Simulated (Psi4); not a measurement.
# SVWN5/def2-SVP (core potential) run of InCNClF (SMILES N#[C][In]([F])[Cl])

Aim: the energy change on altering one bond length of InCNClF at SVWN5/def2-SVP (core potential), from 2 runs. Input form: a Python script.

The results are computed with Psi4 1.11.

1 further run of the same task is left out (set aside as unsound or not needed).

### 1 The molecule

InCNClF has 5 atoms, charge 0, and is taken as a singlet. As SMILES, `N#[C][In]([F])[Cl]`. Geometry: relaxed at PBE0-D4/def2-TZVP.

Bond lengths: N1–C2 1.152 Å, C2–In3 2.082 Å, In3–F4 1.924 Å, In3–Cl5 2.280 Å. Angles: N1–C2–In3 178.9°, C2–In3–F4 118.2°, C2–In3–Cl5 125.8°, F4–In3–Cl5 115.9°.

### 2 Energy and gradient at SVWN5/def2-SVP (core potential)

Contents of job.py:

```python
import psi4

psi4.set_memory(2200000000)
psi4.set_num_threads(1)
psi4.core.set_output_file('run.log', False)

molecule = psi4.geometry("""
0 1
N     -1.392600     1.451400     1.648800
C     -0.781900     0.784400     0.934900
In     0.330400    -0.389600    -0.376400
F      0.434400    -2.280900    -0.039700
Cl     1.459700     0.361000    -2.209100
symmetry c1
no_reorient
no_com
""")

psi4.set_options({
    'basis': 'def2-SVP',
    'puream': True,
    'e_convergence': 1e-09,
    'd_convergence': 1e-08,
    'scf_type': 'pk',
    'dft_radial_points': 99,
    'dft_spherical_points': 590,
})

e, wfn = psi4.gradient("scf", dft_functional={"name": "SVWN5", "x_functionals": {"LDA_X": {}}, "c_functionals": {"LDA_C_VWN": {}}}, return_wfn=True)
psi4.oeprop(wfn, "DIPOLE", "LOWDIN_CHARGES", "QUADRUPOLE", title="SCF")
print('gradient / Eh bohr^-1')
print(e.np.round(6))
print(f'energy = {wfn.energy():.10f} Eh')
```

Run with:

```console
$ python job.py
```

run.log:

```text
[...]
  Running in c1 symmetry.
[...]
  Nuclear repulsion =  275.341192797407359
[...]
  Multiplicity = 1
[...]
  Nalpha       = 30
  Nbeta        = 30
[...]
    Number of basis functions: 86
[...]
   @RKS iter   1:  -839.33334440395970   -1.01453e+00   7.88062e-03 ADIIS/DIIS
[...]
   @RKS iter  13:  -839.56910072855351   -1.25056e-12   2.83769e-09 DIIS
[...]
    Orbital Energies [Eh]
    ---------------------
    Doubly Occupied:
       1A   -100.300525     2A    -24.070984     3A    -13.896730
       4A     -9.849000     5A     -9.162749     6A     -7.027563
       7A     -7.019757     8A     -7.018672     9A     -4.543326
      10A     -2.993192    11A     -2.985538    12A     -2.983509
      13A     -1.011784    14A     -0.837948    15A     -0.800447
      16A     -0.771304    17A     -0.765619    18A     -0.763675
      19A     -0.755902    20A     -0.726589    21A     -0.490148
      22A     -0.400510    23A     -0.370410    24A     -0.350180
      25A     -0.340471    26A     -0.338911    27A     -0.336773
      28A     -0.321897    29A     -0.314608    30A     -0.307144
[...]
  @RKS Final Energy:  -839.56910072855351
   => Energetics <=
    Nuclear Repulsion Energy =            275.3411927974073592
    One-Electron Energy =               -1782.2059187623049183
    Two-Electron Energy =                 731.7388561439431669
    DFT Exchange-Correlation Energy =     -64.4432309075991014
    Empirical Dispersion Energy =           0.0000000000000000
    VV10 Nonlocal Energy =                  0.0000000000000000
    Total Energy =                       -839.5691007285535079
[...]
  -Total Gradient:
     Atom            X                  Y                   Z
    ------   -----------------  -----------------  -----------------
       1        0.019696502230    -0.021124283031    -0.023128459071
       2       -0.021385049038     0.022383765636     0.025253271746
       3        0.004346718276    -0.004572710826    -0.005124105513
       4       -0.000485302502     0.004734210921    -0.000518877618
       5       -0.002207728869    -0.001424900291     0.003569815599
[...]
 Multipole Moments:
 ------------------------------------------------------------------------------------
     Multipole            Electronic (a.u.)      Nuclear  (a.u.)        Total (a.u.)
 ------------------------------------------------------------------------------------
 L = 1.  Multiply by 2.5417464519 to convert [e a0] to [Debye]
 Dipole X            :        -39.7691251           40.1062245            0.3370994
 Dipole Y            :         14.5813272          -14.5631744            0.0181528
 Dipole Z            :         53.6763032          -54.1697553           -0.4934521
 Magnitude           :                                                    0.5978800
 L = 2.  Multiply by 1.3450342976 to convert [e a0^2] to [Debye ang]
 Quadrupole XX       :       -243.1864248          205.1813724          -38.0050523
 Quadrupole XY       :         75.9455155          -73.1743324            2.7711831
[...]
```

On the terminal:

```text
gradient / Eh bohr^-1
[[ 0.019697 -0.021124 -0.023128]
 [-0.021385  0.022384  0.025253]
 [ 0.004347 -0.004573 -0.005124]
 [-0.000485  0.004734 -0.000519]
 [-0.002208 -0.001425  0.00357 ]]
energy = -839.5691007286 Eh
```

It took 10 s on 1 thread of Intel Xeon Platinum 8488C (Sapphire Rapids), shared host; peak memory 0.45 GiB.

### 3 The distorted shape

Contents of cclfinn.xyz:

```xyz
5
CClFInN
N     -1.575799     1.651488     1.862957
C     -0.781900     0.784400     0.934900
In     0.330400    -0.389600    -0.376400
F      0.434400    -2.280900    -0.039700
Cl     1.459700     0.361000    -2.209100
```

Contents of calc.py:

```python
import psi4

psi4.set_memory('2200 MB')
psi4.set_num_threads(1)
psi4.set_output_file('run.log', False)

with open('cclfinn.xyz') as f:
    atoms = ''.join(f.readlines()[2:])
mol = psi4.geometry('0 1\n' + atoms + 'symmetry c1')

psi4.set_options({
    'basis': 'def2-SVP',
    'puream': True,
    'e_convergence': 1e-09,
    'd_convergence': 1e-08,
    'scf_type': 'pk',
    'dft_radial_points': 99,
    'dft_spherical_points': 590,
})

E, wfn = psi4.gradient('scf', dft_functional={"name": "SVWN5", "x_functionals": {"LDA_X": {}}, "c_functionals": {"LDA_C_VWN": {}}}, return_wfn=True)
psi4.oeprop(wfn, 'MAYER_INDICES', 'QUADRUPOLE', 'MULLIKEN_CHARGES')
print('gradient / Eh bohr^-1')
print(E.np.round(6))
print(f'energy = {wfn.energy():.10f} Eh')
```

Run with:

```console
$ python calc.py
```

run.log:

```text
[...]
    !!!  WARNING: ECP capability is in beta. Please check occupations closely.  !!!
[...]
  Running in c1 symmetry.
[...]
  Nuclear repulsion =  267.285799018435910
[...]
  Multiplicity = 1
[...]
  Nalpha       = 30
  Nbeta        = 30
[...]
    Number of basis functions: 86
[...]
   @RKS iter   1:  -839.22334034079984   -1.32448e+00   8.20647e-03 DIIS/ADIIS
[...]
   @RKS iter  13:  -839.44759968390906   -1.92131e-11   4.62544e-09 DIIS
[...]
  @RKS Final Energy:  -839.44759968390906
   => Energetics <=
    Nuclear Repulsion Energy =            267.2857990184359096
    One-Electron Energy =               -1766.0656035899755807
    Two-Electron Energy =                 723.5159488599675797
    DFT Exchange-Correlation Energy =     -64.1837439723369414
    Empirical Dispersion Energy =           0.0000000000000000
    VV10 Nonlocal Energy =                  0.0000000000000000
    Total Energy =                       -839.4475996839090612
[...]
  -Total Gradient:
     Atom            X                  Y                   Z
    ------   -----------------  -----------------  -----------------
       1       -0.144801300513     0.158211404974     0.169253745584
       2        0.144797402265    -0.158606446240    -0.169147922167
       3        0.002782224193    -0.002943026527    -0.003272962509
       4       -0.000361984656     0.005067928988    -0.000784213107
       5       -0.002389709023    -0.001831867794     0.003938590656
[...]
 Multipole Moments:
 ------------------------------------------------------------------------------------
     Multipole            Electronic (a.u.)      Nuclear  (a.u.)        Total (a.u.)
 ------------------------------------------------------------------------------------
 L = 1.  Multiply by 2.5417464519 to convert [e a0] to [Debye]
 Dipole X            :          0.9147197           -0.6087164            0.3060033
 Dipole Y            :        -13.0128426           13.0659372            0.0530946
 Dipole Z            :          2.0361891           -2.4935463           -0.4573572
 Magnitude           :                                                    0.5528405
 L = 2.  Multiply by 1.3450342976 to convert [e a0^2] to [Debye ang]
 Quadrupole XX       :       -233.9306802          195.1147332          -38.8159471
 Quadrupole XY       :         82.9351841          -80.3511857            2.5839984
[...]
  Mulliken Charges: (a.u.)
   Center  Symbol    Alpha    Beta     Spin     Total
       1     N     3.54325  3.54325  0.00000 -0.08651
       2     C     3.00483  3.00483  0.00000 -0.00966
       3    IN    10.22249 10.22249  0.00000  0.55503
       4     F     4.66590  4.66590  0.00000 -0.33180
       5    CL     8.56353  8.56353  0.00000 -0.12707
   Total alpha = 30.00000, Total beta = 30.00000, Total charge =  0.00000
  Mayer Bond Indices:
[...]
```

Standard output:

```text
gradient / Eh bohr^-1
[[-0.144801  0.158211  0.169254]
 [ 0.144797 -0.158606 -0.169148]
 [ 0.002782 -0.002943 -0.003273]
 [-0.000362  0.005068 -0.000784]
 [-0.00239  -0.001832  0.003939]]
energy = -839.4475996839 Eh
```

Run time: 9.9 s. Hardware: 1 thread of Intel Xeon Platinum 8488C (Sapphire Rapids), shared host; peak memory 0.45 GiB.

### 4 Outcome

At SVWN5/def2-SVP (core potential):

| quantity | value |
| --- | --- |
| first shape: total energy | -839.56910 Eh |
| first shape: dipole moment | 1.52 D |
| first shape: HOMO energy | -8.36 eV |
| first shape: LUMO energy | -3.73 eV |
| first shape: HOMO–LUMO gap | 4.63 eV |
| first shape: largest force on an atom | 2.054 eV/Å |
| distorted shape: total energy | -839.44760 Eh |
| distorted shape: dipole moment | 1.41 D |
| distorted shape: HOMO energy | -7.98 eV |
| distorted shape: LUMO energy | -4.41 eV |
| distorted shape: HOMO–LUMO gap | 3.57 eV |
| distorted shape: largest force on an atom | 14.057 eV/Å |
| energy change with the N1–C2 bond stretched from 1.152 to 1.498 Å | 3.306 eV |

**Reading.** With the N1–C2 bond stretched from 1.152 to 1.498 Å the energy rises by 3.31 eV (319 kJ/mol). The first shape isn't relaxed at this level, so the change isn't measured from a minimum. The largest force (first shape) is 2.05 eV/Å: the shape isn't a stationary point for this species at this level. Mulliken charges (distorted shape) run from -0.33 on F4 to +0.56 on In3; they depend strongly on the basis.
